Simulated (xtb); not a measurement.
# GeHBrClF (SMILES [F][GeH]([Cl])[Br]) at GFN1-xTB

We compute a structure relaxation of GeHBrClF. 

The results are computed with xtb 6.7.1.

## Step 1: The system as given

GeHBrClF has 5 atoms, charge 0, and is taken as a singlet. SMILES: `[F][GeH]([Cl])[Br]`. All atoms were displaced at random from a relaxed shape. The run starts from this shape.

Bond lengths: F1–Ge2 1.621 Å, Ge2–Cl3 2.093 Å, Ge2–Br4 2.266 Å, Ge2–H5 1.618 Å. Angles: F1–Ge2–Cl3 110.9°, F1–Ge2–Br4 114.2°, Cl3–Ge2–Br4 108.3°, F1–Ge2–H5 105.6°, Cl3–Ge2–H5 109.8°, Br4–Ge2–H5 107.8°.

## Step 2: A geometry optimisation at GFN1-xTB

Input file struc.xyz:

```xyz
5
BrClFGeH
F     -0.68970000    -0.22153000     1.53740000
Ge     0.00658000     0.03879000     0.09689000
Cl     1.42133000    -1.44377000    -0.32858000
Br    -1.45197000     0.14888000    -1.63406000
H      0.73811000     1.47654000     0.21970000
```

On the command line:

```console
$ xtb struc.xyz --chrg 0 -o sloppy --gfn 1 > xtb.out 2> xtb.err
```

Log:

```text
* xtb version 6.7.1
[...]
          :  # basis functions                  36          :
[...]
          :  # electrons                        26          :
[...]
          :  Hamiltonian                  GFN1-xTB          :
[...]
          :  net charge                          0          :
          :  unpaired electrons                  0          :
[...]
   *** convergence criteria satisfied after 12 iterations ***
[...]
   *** GEOMETRY OPTIMIZATION CONVERGED AFTER 7 ITERATIONS ***
[...]
   *** convergence criteria satisfied after 3 iterations ***
[...]
         ::                     SUMMARY                     ::
         :::::::::::::::::::::::::::::::::::::::::::::::::::::
         :: total energy             -15.617430793753 Eh    ::
         :: gradient norm              0.003612886572 Eh/a0 ::
         :: HOMO-LUMO gap              6.138864517538 eV    ::
         ::.................................................::
         :: SCC energy               -15.647651757984 Eh    ::
         :: -> electrostatic           0.033299939502 Eh    ::
         :: repulsion energy           0.032051162809 Eh    ::
         :: dispersion energy         -0.001830198577 Eh    ::
         :: halogen bond corr.         0.000000000000 Eh    ::
         :: add. restraining           0.000000000000 Eh    ::
         :: total charge              -0.000000000000 e     ::
         :::::::::::::::::::::::::::::::::::::::::::::::::::::
[...]
        13        2.0000           -0.4637554             -12.6194 (HOMO)
        14                         -0.2381563              -6.4806 (LUMO)
[...]
     #   Z sym  total        # sym  WBO       # sym  WBO       # sym  WBO
 ---------------------------------------------------------------------------
     1   9 F    1.124 --     2 Ge   0.997
     2  32 Ge   4.501 --     4 Br   1.321     3 Cl   1.297     1 F    0.997
                             5 H    0.886
     3  17 Cl   1.433 --     2 Ge   1.297
     4  35 Br   1.456 --     2 Ge   1.321
     5   1 H    1.004 --     2 Ge   0.886
 ---------------------------------------------------------------------------
[...]
          | TOTAL ENERGY              -15.617430793753 Eh   |
          | GRADIENT NORM               0.003612886572 Eh/α |
          | HOMO-LUMO GAP               6.138864517538 eV   |
           -------------------------------------------------
[...]
```

Standard error:

```text
normal termination of xtb
```

It also wrote xtbopt.xyz:

```text
5
 energy: -15.617430793753 gnorm: 0.003612886572 xtb: 6.7.1
F           -0.72944847057490       -0.26111875673303        1.45960616521179
Ge           0.11093351936335        0.14570785853979        0.04136135926324
Cl           1.42459475318390       -1.46543839361606       -0.27395839224271
Br          -1.51993938837493        0.13456655955381       -1.57360285518555
H            0.73820958640257        1.44519273225550        0.23794372295323
```

Wall time 0.062 s (1 thread of Intel Xeon 6975P-C (Granite Rapids), shared host).

The path in brief:

```
step  energy from the first frame kept (eV)
   0                                 0.0000
   1                                -0.2745
   2                                -0.3060
   3                                -0.3259
   4                                -0.3311
   5                                -0.3343
   6                                -0.3358
```

After the run. Bond lengths: F1–Ge2 1.698 Å, Ge2–Cl3 2.103 Å, Ge2–Br4 2.295 Å, Ge2–H5 1.456 Å. Angles: F1–Ge2–Cl3 104.5°, F1–Ge2–Br4 103.6°, Cl3–Ge2–Br4 109.6°, F1–Ge2–H5 108.3°, Cl3–Ge2–H5 115.8°, Br4–Ge2–H5 113.9°.

## Step 3: Outcome

At GFN1-xTB:

| quantity | value |
| --- | --- |
| total energy at the end | -15.61743 Eh |
| dipole moment | 2.70 D |
| HOMO energy | -12.62 eV |
| LUMO energy | -6.48 eV |
| HOMO–LUMO gap | 6.14 eV |
| dispersion energy | -4.81 kJ/mol |

What this shows: At the final geometry: Bond lengths: F1–Ge2 1.698 Å, Ge2–Cl3 2.103 Å, Ge2–Br4 2.295 Å, Ge2–H5 1.456 Å. Angles: F1–Ge2–Cl3 104.5°, F1–Ge2–Br4 103.6°, Cl3–Ge2–Br4 109.6°, F1–Ge2–H5 108.3°, Cl3–Ge2–H5 115.8°, Br4–Ge2–H5 113.9°. The optimisation took 7 steps and changed the energy by -0.336 eV. Mulliken charges run from -0.34 on F1 to +0.50 on Ge2.
